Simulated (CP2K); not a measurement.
**InH3O (SMILES [OH][InH2]), step by step**

We compute a geometry optimisation (PM6), then vibrational wavenumbers, then a transition-state search of InH3O. 

The results are computed with CP2K 2026.2.

3 further runs of the same task are left out: 1 that didn't finish, 2 set aside as unsound or not needed.

## Step 1: Starting point

The species is InH3O (5 atoms), meant as a singlet with charge 0. As SMILES, `[OH][InH2]`. All atoms were displaced at random from a relaxed shape. The run starts from this shape.

Bond lengths: O1–In2 2.084 Å, O1–H3 0.995 Å, In2–H4 1.326 Å, In2–H5 1.293 Å. Angles: O1–In2–H4 140.3°, O1–In2–H5 97.5°, In2–O1–H3 67.1°, H4–In2–H5 121.9°.

## Step 2: A structure relaxation at PM6 (run 1)

molecule.inp

```
&FORCE_EVAL
    METHOD QS
    &DFT
        &QS
            METHOD PM6
            EPS_DEFAULT 1.0E-10
            &SE
                &COULOMB
                    CUTOFF [angstrom] 50
                    RC_RANGE [angstrom] 0
                &END COULOMB
                &EXCHANGE
                    CUTOFF [angstrom] 50
                    RC_RANGE [angstrom] 0
                &END EXCHANGE
            &END SE
        &END QS
        &POISSON
            PERIODIC NONE
            POISSON_SOLVER ANALYTIC
        &END POISSON
        &SCF
            SCF_GUESS ATOMIC
            EPS_SCF 1.0E-07
            MAX_SCF 100
            ADDED_MOS 2
            &DIAGONALIZATION
                ALGORITHM STANDARD
            &END DIAGONALIZATION
            &MIXING
                METHOD DIRECT_P_MIXING
                ALPHA 0.4
            &END MIXING
        &END SCF
        &PRINT
            &MOMENTS
                PERIODIC F
                REFERENCE COM
                MAX_MOMENT 1
            &END MOMENTS
            &MULLIKEN OFF
            &END MULLIKEN
            &HIRSHFELD OFF
            &END HIRSHFELD
        &END PRINT
    &END DFT
    &SUBSYS
        &CELL
            ABC 12.6 12.6 11.6
            PERIODIC NONE
        &END CELL
        &COORD
            SCALED T
            O    0.60263313   0.42543948   0.56703573
            In   0.49088687   0.51837488   0.48122780
            H    0.52979536   0.39510234   0.57029599
            H    0.39736687   0.50972583   0.42970401
            H    0.54593123   0.60489766   0.47681642
        &END COORD
    &END SUBSYS
&END FORCE_EVAL

&MOTION
    &GEO_OPT
        OPTIMIZER LBFGS
        MAX_ITER 100
        MAX_FORCE 1.0E-04
        RMS_FORCE 6.7E-05
    &END GEO_OPT
    &PRINT
        &TRAJECTORY
            &EACH
                GEO_OPT 1
            &END EACH
        &END TRAJECTORY
        &FORCES ON
            &EACH
                GEO_OPT 1
            &END EACH
        &END FORCES
        &RESTART OFF
        &END RESTART
        &RESTART_HISTORY OFF
        &END RESTART_HISTORY
    &END PRINT
&END MOTION

&GLOBAL
    PROJECT molecule
    RUN_TYPE GEO_OPT
    PRINT_LEVEL LOW
&END GLOBAL
```

Run with:

```bash
$ OMP_NUM_THREADS=1 cp2k.psmp -i molecule.inp > molecule.out 2>&1
```

Output:

```text
CP2K| version string:                                       CP2K version 2026.2
[...]
 GLOBAL| Method name                                                        CP2K
[...]
 GLOBAL| Run type                                                        GEO_OPT
[...]
                             - Atoms:                                          5
[...]
                             - Spherical basis functions:                     11
[...]
 Number of electrons:                                                         12
[...]
     1 P_Mix/Diag. 0.40E+00    0.0     0.69465782       -10.9611911197 -1.10E+01
[...]
  *** SCF run converged in    21 steps ***
[...]
 ENERGY| Total FORCE_EVAL ( QS ) energy [hartree]            -13.527028868429721
[...]
 OPT| Step number                                                              1
[...]
 OPT| Total energy [hartree]                                      -13.9678348932
[...]
 OPT| Step number                                                             29
[...]
 OPT| Total energy [hartree]                                      -14.1517342703
[...]
 OPT| Step number                                                             30
[...]
 OPT| Total energy [hartree]                                      -14.1517344283
[...]
 ***                    GEOMETRY OPTIMIZATION COMPLETED                      ***
[...]
    10 DIIS/Diag.  0.28E-07    0.0     0.00000003       -14.1517344283 -8.17E-14
  *** SCF run converged in    10 steps ***
  Core-core repulsion energy [eV]:                            295.07252705112859
  Core Hamiltonian energy [eV]:                              -648.50872766070620
  Two-electron integral energy [eV]:                          -63.30415431114329
  Electronic energy [eV]:                                    -680.16080481627796
  Total energy [eV]:                                         -385.08827776514931
  Atomic reference energy [eV]:                               385.35045646659546
  Heat of formation [kcal/mol]:                                 6.04598496422712
[...]
 SE_DIPOLE| Moment [Debye]          2.65255637      -1.27310204       1.93348936
 SE_DIPOLE| Derivative [a.u.]       0.00000000       0.00000000       0.00000000
 ENERGY| Total FORCE_EVAL ( QS ) energy [hartree]            -14.151734428323326
[...]
```

Wall time 2.2 s (1 thread of AMD EPYC 7R43 (Zen 3), shared host); peak memory 0.18 GiB.

Step by step:

```csv
step,energy from the first frame kept (eV),largest force (eV/Å)
1,0.0000,18.6964
3,-3.5304,3.8828
5,-4.8260,1.6967
7,-4.9543,0.3254
9,-4.9648,0.1825
11,-4.9854,0.4897
13,-4.9934,0.1995
15,-4.9992,0.1350
17,-5.0013,0.1623
19,-5.0021,0.0476
21,-5.0031,0.1175
23,-5.0038,0.0593
25,-5.0040,0.0201
27,-5.0041,0.0245
29,-5.0042,0.0106
31,-5.0042,0.0031
```

After the run. Bond lengths: O1–In2 2.058 Å, O1–H3 0.925 Å, In2–H4 1.837 Å, In2–H5 1.836 Å. Angles: O1–In2–H4 114.8°, O1–In2–H5 112.8°, In2–O1–H3 116.1°, H4–In2–H5 132.4°.

## Step 3: The harmonic vibrations at PM6 (run 2)

mol.inp

```
&GLOBAL
    PROJECT mol
    RUN_TYPE VIBRATIONAL_ANALYSIS
    PRINT_LEVEL LOW
&END GLOBAL

&FORCE_EVAL
    METHOD QS
    &DFT
        &QS
            METHOD PM6
            EPS_DEFAULT 1.0E-10
            &SE
                &COULOMB
                    CUTOFF [angstrom] 50
                    RC_RANGE [angstrom] 0
                &END COULOMB
                &EXCHANGE
                    CUTOFF [angstrom] 50
                    RC_RANGE [angstrom] 0
                &END EXCHANGE
            &END SE
        &END QS
        &POISSON
            PERIODIC NONE
            POISSON_SOLVER ANALYTIC
        &END POISSON
        # self-consistent field
        &SCF
            SCF_GUESS ATOMIC
            EPS_SCF 1.0E-08
            MAX_SCF 100
            ADDED_MOS 2
            &DIAGONALIZATION
                ALGORITHM STANDARD
            &END DIAGONALIZATION
            &MIXING
                METHOD DIRECT_P_MIXING
                ALPHA 0.4
            &END MIXING
        &END SCF
        # extra output
        &PRINT
            &MOMENTS
                PERIODIC F
                REFERENCE COM
                MAX_MOMENT 1
            &END MOMENTS
            &MULLIKEN OFF
            &END MULLIKEN
            &HIRSHFELD OFF
            &END HIRSHFELD
        &END PRINT
    &END DFT
    &SUBSYS
        # vacuum box
        &CELL
            ABC 12.6 13.8 11.9
            PERIODIC NONE
        &END CELL
        &COORD
            SCALED T
            O    0.60447722   0.42107163   0.56934807
            In   0.52526310   0.52383467   0.47615782
            H    0.57046246   0.36213214   0.57793202
            H    0.39552278   0.48493996   0.42206798
            H    0.59935897   0.63786786   0.46360487
        &END COORD
    &END SUBSYS
&END FORCE_EVAL

&VIBRATIONAL_ANALYSIS
    DX 0.02
    INTENSITIES T
    NPROC_REP 1
    &PRINT
        &PROGRAM_RUN_INFO ON
        &END PROGRAM_RUN_INFO
    &END PRINT
&END VIBRATIONAL_ANALYSIS
```

Run with:

```bash
$ OMP_NUM_THREADS=1 cp2k.psmp -i mol.inp > mol.out 2>&1
```

Output:

```text
CP2K| version string:                                       CP2K version 2026.2
[...]
 GLOBAL| Method name                                                        CP2K
[...]
 GLOBAL| Run type                                           VIBRATIONAL_ANALYSIS
[...]
                             - Atoms:                                          5
[...]
                             - Spherical basis functions:                     11
[...]
  Dipole moment [Debye]
    X=    0.00124446 Y=    0.00275082 Z=    0.00569631     Total=     0.00644699
 VIB|
[...]
 VIB|Frequency (cm^-1)  2.7638554353E+02    3.7997256984E+02    5.0308146253E+02
 VIB|IR int (KM/Mole)   1.3516533110E+02    2.3800446355E+01    3.0701644799E+01
[...]
 VIB|Frequency (cm^-1)  5.6277606218E+02    6.8236918751E+02    8.7441371401E+02
 VIB|IR int (KM/Mole)   1.0280975103E+01    8.9742817831E+01    3.0309358655E+01
[...]
 VIB|Frequency (cm^-1)  2.4429274457E+03    2.5545568147E+03    2.5710610876E+03
 VIB|IR int (KM/Mole)   2.8971956514E+02    7.5891703999E+00    4.4224885186E+01
[...]
```

Wall time 2.7 s (1 thread of AMD EPYC 7R43 (Zen 3), shared host); peak memory 0.18 GiB.

## Step 4: A transition-state search at PM6 (run 3)

calc.inp

```
&GLOBAL
 PROJECT_NAME calc
 RUN_TYPE GEO_OPT
 PRINT_LEVEL LOW
&END

&FORCE_EVAL
 METHOD Quickstep
 &DFT
  CHARGE 0
  MULTIPLICITY 1
  &QS
   METHOD PM6
   EPS_DEFAULT 1.0E-10
   &SE
    &COULOMB
     CUTOFF [angstrom] 50
     RC_RANGE [angstrom] 0
    &END
    &EXCHANGE
     CUTOFF [angstrom] 50
     RC_RANGE [angstrom] 0
    &END
   &END
  &END
  &POISSON
   PERIODIC NONE
   POISSON_SOLVER ANALYTIC
  &END
  &SCF
   SCF_GUESS ATOMIC
   EPS_SCF 1.0E-08
   MAX_SCF 100
   ADDED_MOS 2
   &DIAGONALIZATION
    ALGORITHM STANDARD
   &END
   &MIXING
    METHOD DIRECT_P_MIXING
    ALPHA 0.4
   &END
  &END
  &PRINT
   &MOMENTS
    PERIODIC F
    REFERENCE COM
    MAX_MOMENT 1
   &END
   &MULLIKEN OFF
   &END
   &HIRSHFELD OFF
   &END
  &END
 &END
 &SUBSYS
  &CELL
   ABC [angstrom] 12.6 13.7 12.3
   PERIODIC NONE
  &END
  &COORD
   SCALED T
   O    0.60331020   0.41221007   0.55229045
   In   0.52284853   0.51659942   0.46453679
   H    0.55151171   0.36530540   0.59472752
   H    0.39668980   0.47485321   0.40527248
   H    0.59238964   0.63469460   0.46113289
  &END
 &END
&END

&MOTION
 &GEO_OPT
  TYPE TRANSITION_STATE
  OPTIMIZER CG
  MAX_ITER 80
  MAX_FORCE 6.0E-4
  RMS_FORCE 4.0E-4
  &CG
   &LINE_SEARCH
    TYPE 2PNT
    &2PNT
     MAX_ALLOWED_STEP 0.15
     LINMIN_GRAD_ONLY T
    &END
   &END
  &END
  &TRANSITION_STATE
   METHOD DIMER
   &DIMER
    DR [angstrom] 0.01
    INTERPOLATE_GRADIENT T
    ANGLE_TOLERANCE [deg] 5.0
    &ROT_OPT
     OPTIMIZER CG
     MAX_ITER 10
     &CG
      &LINE_SEARCH
       TYPE 2PNT
       &2PNT
        MAX_ALLOWED_STEP 0.15
       &END
      &END
     &END
    &END
    &DIMER_VECTOR
       0.03100  -0.02367  -0.05832
      -0.00044   0.00034   0.00086
      -0.41715   0.31788   0.78133
       0.08982  -0.07001  -0.16970
      -0.11522   0.08883   0.21589
    &END
   &END
  &END
 &END
 &PRINT
  &TRAJECTORY
   &EACH
    GEO_OPT 1
   &END
  &END
  &FORCES ON
   &EACH
    GEO_OPT 1
   &END
  &END
  &RESTART OFF
  &END
  &RESTART_HISTORY OFF
  &END
 &END
&END
```

Run with:

```bash
$ OMP_NUM_THREADS=1 cp2k.psmp calc.inp > calc.out
```

Output:

```text
CP2K| version string:                                       CP2K version 2026.2
 CP2K| Input file name                                                  calc.inp

[... 490 lines left out ...]
 SE_DIPOLE| Derivative [a.u.]       0.00000000       0.00000000       0.00000000
[... 410 lines left out ...]
 SE_DIPOLE| Derivative [a.u.]       0.00000000       0.00000000       0.00000000
[... 436 lines left out ...]
 SE_DIPOLE| Dipole type                                             non-periodic
[... 430 lines left out ...]
 OPT| Convergence limit for RMS step size                           0.0015000000
[... 424 lines left out ...]
 OPT| RMS gradient is converged                                              YES
[... 448 lines left out ...]
 write_final_structure: Done!
[... 22 lines left out ...]
 -------------------------------------------------------------------------------
```

Wall time 23 s (1 thread of AMD EPYC 7R43 (Zen 3), shared host); peak memory 0.18 GiB.

No converged result was reached.

## Step 5: Summary of results

```
                               quantity                      value
    run 1, PM6: total energy at the end               -14.15173 Eh
              run 1, PM6: dipole moment                     3.52 D
          run 1, PM6: heat of formation               6.0 kcal/mol
 run 2, PM6: lowest harmonic wavenumber                   276 cm⁻¹
run 2, PM6: highest harmonic wavenumber                  2571 cm⁻¹
          run 2, PM6: zero-point energy                64.9 kJ/mol
                             run 3, PM6  no result (not converged)
```

**Reading.** The optimisation (run 1, PM6) took 30 steps. All 9 modes (run 2, PM6) are real, so the shape is a minimum at this level. 
